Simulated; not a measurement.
# Ba3B2: a trial structure relaxed, part 2 of 2

Aim: relax Ba3B2 from this start, anti-A-type sesquioxide type (P-3m1, No. 164), and see where it ends.

DFT PBE, scalar-relativistic, plane waves, PAW.

## (4) Relaxing cell and atoms

Input file input.yaml:

```yaml
crystal:
  lattice:
    - [5.2763344064, 0.0, 0.0]
    - [-2.6381672032, 4.5694396348, 0.0]
    - [0.0, 0.0, 6.3844985108]
  atoms:
    - { symbol: Ba, position: [0.0, 0.0, 0.0] }
    - { symbol: Ba, position: [0.3333333333, 0.6666666667, 0.6869416183] }
    - { symbol: Ba, position: [0.6666666667, 0.3333333333, 0.3130583817] }
    - { symbol: B, position: [0.3333333333, 0.6666666667, 0.1705663101] }
    - { symbol: B, position: [0.6666666667, 0.3333333333, 0.8294336899] }
basis:
  ecutwfc: 420
kpoints:
  mp_grid: { grid: [12, 12, 6] }
hamiltonian:
  xc: pbe
scf:
  occupations: { method: gaussian, width: 0.1 }
output:
  forces: true
  stress: true
  eigenvalues: true
relax:
  adjacent_minimum: "off"
  f_tol: 0.01
  max_steps: 80
  cell: { stress_tol: 0.05 }
```

Started as:

```sh
dft run input.yaml --threads 1 --pin off --max-ram 2560MiB --backend cpu --events-out ev --progress --plain --runs-dir out
```

Standard output, cut to the lines that bear on the results:

```text
Warning: RAYON_NUM_THREADS=1 ignored (pool sized by the plan → 1); use --threads N
[...]
Pseudopotentials: kind: paw
Pseudopotential: Ba, paw, valence charge 10, recommended cutoff 420 eV (normal), Ba.paw
Pseudopotential: B, paw, valence charge 3, recommended cutoff 420 eV (normal), B.paw
Functional definition: PBE
[...]
Crystal: 5 atoms, lattice volume = 153.930 Å³
Basis set: ecut = 420 eV, 3039 PW (Γ), exchange–correlation on 72×72×90 points (8 copies of the dense FFT grid, shifted against one another)
Bands: 23, of which v1, the nominal top of the filled ones, is band 18 counted from 1 (17 counted from 0)
Symmetry: 12 space group operations
Space group: P-3m1 (ITA 164), of the structure as read, at distance tolerance 5.4e-5 Å
k-points: 100 of 864
[...]
SCF iter   1: F=—  HF=-18156.609568 eV  |F-HF|=—  |Δ(HF+E_count)|=         —  Δρ=3.41e-3  dr2=4.42e-2  ethr=1.77e-3  ⟨swp⟩=8.3  Hψ=13148  notcnv=0
[...]
  P = ⅓ Tr σ = 0.0026 GPa (0.026 kbar)
--- Band table (eV; the first three rows and the last of 100) ---
[... band rows left out ...]
[...]
--- Relaxed structure (3 steps of the walk, 3 accepted, 1 SCFs on fresh bases) ---
  F+E_penalty+E_count = -18156.60071976 eV   max|allowed force component| = 1.902e-3 eV/Å   (the final SCF, on the basis selected at the relaxed cell)
  cell:  # Å, volume = 153.6319 Å³
    - [5.27057877496239, 1.0112631388576671e-33, 1.0112631388576671e-33]
    - [-2.635289387481195, 4.564455111764495, -4.6655845181961e-33]
    - [6.118270286503591e-34, -6.959532450897835e-33, 6.386075511616397]
  atoms:
    - { symbol: Ba, position: [-2.8066729088709317e-35, -3.3015976655278887e-35, -1.0868346029323078e-19] }
    - { symbol: Ba, position: [0.33333333333333337, 0.6666666666666667, 0.6886221152032729] }
    - { symbol: Ba, position: [0.6666666666666667, 0.33333333333333337, 0.31137788479672707] }
    - { symbol: B, position: [0.33333333333333337, 0.6666666666666667, 0.17083266270268962] }
    - { symbol: B, position: [0.6666666666666667, 0.33333333333333337, 0.8291673372973104] }
```

Wall time 1.8 min (1 thread of Arm Neoverse V1, shared host); peak memory 0.58 GiB.

The steps of the relaxation:

| step | energy from step 1 (eV/cell) | largest force component (eV/Å) | pressure (GPa) | volume (Å³) |
| --- | --- | --- | --- | --- |
| 1 | 0.0000 | 0.0391 | -0.09 | 153.93 |
| 2 | 0.0000 | 0.0373 | 0.03 | 153.58 |
| 3 | -0.0006 | 0.0019 | 0.00 | 153.63 |
| 4 | -0.0005 | 0.0019 | 0.00 | 153.63 |

Step 1 is the start. Step 4 repeats the geometry before it on a plane-wave basis chosen anew for that cell, so its energy need not be comparable with the rows above.

|  | before | after | change |
| --- | --- | --- | --- |
| a (Å) | 5.276 | 5.271 | -0.1 % |
| b (Å) | 5.276 | 5.271 | -0.1 % |
| c (Å) | 6.384 | 6.386 | 0.0 % |
| volume (Å³/atom) | 30.79 | 30.73 | -0.2 % |
| shortest distance (Å) | 3.088 | 3.079 | -0.3 % |
| space group (0.01 Å) | P-3m1 | P-3m1 | same |

The run keeps the 12 symmetry operations of the start, so it could not have lowered the symmetry.

## (5) Changing settings: mp_grid.grid [8, 8, 4]

input.yaml, as its differences from that of step 4:

```diff
@@ -14,3 +14,3 @@
 kpoints:
-  mp_grid: { grid: [12, 12, 6] }
+  mp_grid: { grid: [8, 8, 4] }
 hamiltonian:
@@ -21,4 +21,4 @@
   forces: true
+  eigenvalues: true
   stress: true
-  eigenvalues: true
 relax:
```

Started as:

```sh
dft run input.yaml --threads 1 --pin off --max-ram 2560MiB --backend cpu --events-out ev --progress --plain --runs-dir out
```

Standard output, cut to the lines that bear on the results:

```text
Warning: RAYON_NUM_THREADS=1 ignored (pool sized by the plan → 1); use --threads N
[...]
[... 4 set-up lines as earlier in the session ...]
[...]
Crystal: 5 atoms, lattice volume = 153.930 Å³
Basis set: ecut = 420 eV, 3039 PW (Γ), exchange–correlation on 72×72×90 points (8 copies of the dense FFT grid, shifted against one another)
Bands: 23, of which v1, the nominal top of the filled ones, is band 18 counted from 1 (17 counted from 0)
[... 2 set-up lines as earlier in the session ...]
k-points: 35 of 256
[...]
SCF iter   1: F=—  HF=-18156.614106 eV  |F-HF|=—  |Δ(HF+E_count)|=         —  Δρ=3.37e-3  dr2=4.07e-2  ethr=1.77e-3  ⟨swp⟩=8.2  Hψ=4546  notcnv=0
[...]
  P = ⅓ Tr σ = 0.0221 GPa (0.221 kbar)
--- Band table (eV; the first three rows and the last of 35) ---
[... band rows left out ...]
[...]
--- Relaxed structure (3 steps of the walk, 3 accepted, 1 SCFs on fresh bases) ---
  F+E_penalty+E_count = -18156.60614062 eV   max|allowed force component| = 2.274e-3 eV/Å   (the final SCF, on the basis selected at the relaxed cell)
  cell:  # Å, volume = 153.3153 Å³
    - [5.260204138095778, 2.528157847144168e-34, 2.528157847144168e-34]
    - [-2.630102069047889, 4.555470412682971, -3.082163934902372e-33]
    - [-1.5295675716258976e-34, -4.894616229202873e-33, 6.398081253174204]
  atoms:
    - { symbol: Ba, position: [-1.5819109444115977e-35, 2.8098703536407435e-36, 2.7170865073307684e-20] }
    - { symbol: Ba, position: [0.3333333333333333, 0.6666666666666666, 0.6877217249853212] }
    - { symbol: Ba, position: [0.6666666666666666, 0.3333333333333333, 0.31227827501467864] }
    - { symbol: B, position: [0.3333333333333333, 0.6666666666666666, 0.17026205829391472] }
    - { symbol: B, position: [0.6666666666666666, 0.3333333333333333, 0.8297379417060852] }
```

It took 40 s on 1 thread of Arm Neoverse V1, shared host; peak memory 0.43 GiB.

| run | ending | energy change | pressure (GPa) | gap (eV) | force (eV/Å) | cycles | time |
| --- | --- | --- | --- | --- | --- | --- | --- |
| step 4 | converged | 0 | 0.0 | 0.00 | 0.00 | - | 1.8 min |
| variant | converged | -1.1 meV/atom | 0.0 | 0.00 | 0.00 | - | 40 s |

Changing the k-point mesh moves the energy by -1.1 meV/atom, and the final volume goes from 153.63 to 153.32 Å³. The energy is not variational in the mesh, so the sign tells nothing. Cost: 40 s against 1.8 min.

## (6) Results

This closing draws on all 2 parts. Changes of volume or cell count from the first structure of part 1.

Formation energies count from the elements, computed with the same settings in runs not shown here.

| quantity | value |
| --- | --- |
| cell | a = 5.271 Å, b = 5.271 Å, c = 6.386 Å, α = 90.00°, β = 90.00°, γ = 120.00° |
| space group | P-3m1 (No. 164) |
| volume | 30.73 Å³/atom |
| gap on the mesh | none (metal) |
| formation energy from the elements | +0.772 eV/atom |

The space group stayed P-3m1, and from the first guess the volume went from 24.63 to 30.73 Å³/atom. The formation energy of +0.77 eV/atom is positive, so the elements lie lower than this structure; another structure of the compound can lie lower.
